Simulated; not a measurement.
# CsGeCl3: the cost of one run

Program: an electronic-structure code. Level of theory: DFT PBEsol, scalar-relativistic, plane waves, PAW. These are calculated values, not measurements.

2 further runs of the same task are left out: 1 that didn't finish, 1 set aside as unsound or not needed.

### 1 The system as given

Symmetry: Pm-3m, No. 221, cubic system. Conventional cell: a = 5.869 Å, b = 5.869 Å, c = 5.869 Å, α = 90.00°, β = 90.00°, γ = 90.00°. Cs (site symmetry m-3m) is surrounded by 12 Br at 4.15 Å. Around Pb (site symmetry m-3m) lie 6 Br at 2.93 Å. Br (site symmetry 4/mmm) is surrounded by 2 Pb at 2.93 Å and 4 Cs at 4.15 Å.

Structure file:

```
CELL_PARAMETERS angstrom
5.86928 0.00000 0.00000
0.00000 5.86928 0.00000
0.00000 0.00000 5.86928
ATOMIC_POSITIONS crystal
Cs 0.00000 0.00000 0.00000
Pb 0.50000 0.50000 0.50000
Br 0.50000 0.50000 0.00000
Br 0.50000 0.00000 0.50000
Br 0.00000 0.50000 0.50000
```

It goes back to an entry of the Materials Project, which need not be the stable form.

It is the result of an earlier relaxation at this level (volume 40.44 Å³/atom; gap on the mesh: 1.42 eV).

### 2 The substitution Br → Cl, Pb → Ge

CsGeCl3 starts from the relaxed positions of CsPbBr3, with all lengths scaled by 0.926, a guess from tabulated radii.

### 3 Quick check of gap, pressure and forces (CsGeCl3)

Input file input.yaml:

```yaml
crystal:
  lattice:
    - [5.435905298, 0.0, 0.0]
    - [0.0, 5.435905298, 0.0]
    - [0.0, 0.0, 5.435905298]
  atoms:
    - { symbol: Cs, position: [0.0, 0.0, 0.0] }
    - { symbol: Ge, position: [0.5, 0.5, 0.5] }
    - { symbol: Cl, position: [0.5, 0.5, 0.0] }
    - { symbol: Cl, position: [0.5, 0.0, 0.5] }
    - { symbol: Cl, position: [0.0, 0.5, 0.5] }
basis:
  ecutwfc: 420
kpoints:
  mp_grid: { grid: [4, 4, 4] }
hamiltonian:
  xc: pbesol
scf:
  occupations: { method: gaussian, width: 0.1 }
output:
  forces: true
  stress: true
  eigenvalues: true
```

Command:

```console
> dft run input.yaml --threads 1 --pin off --max-ram 2560MiB --backend cpu --events-out ev --progress --plain --runs-dir out
```

Q: Estimate wall time and peak memory on 1 thread of Intel Xeon Platinum 8488C (Sapphire Rapids), shared host.

About 2.2 s, with a peak of 0.47 GiB.
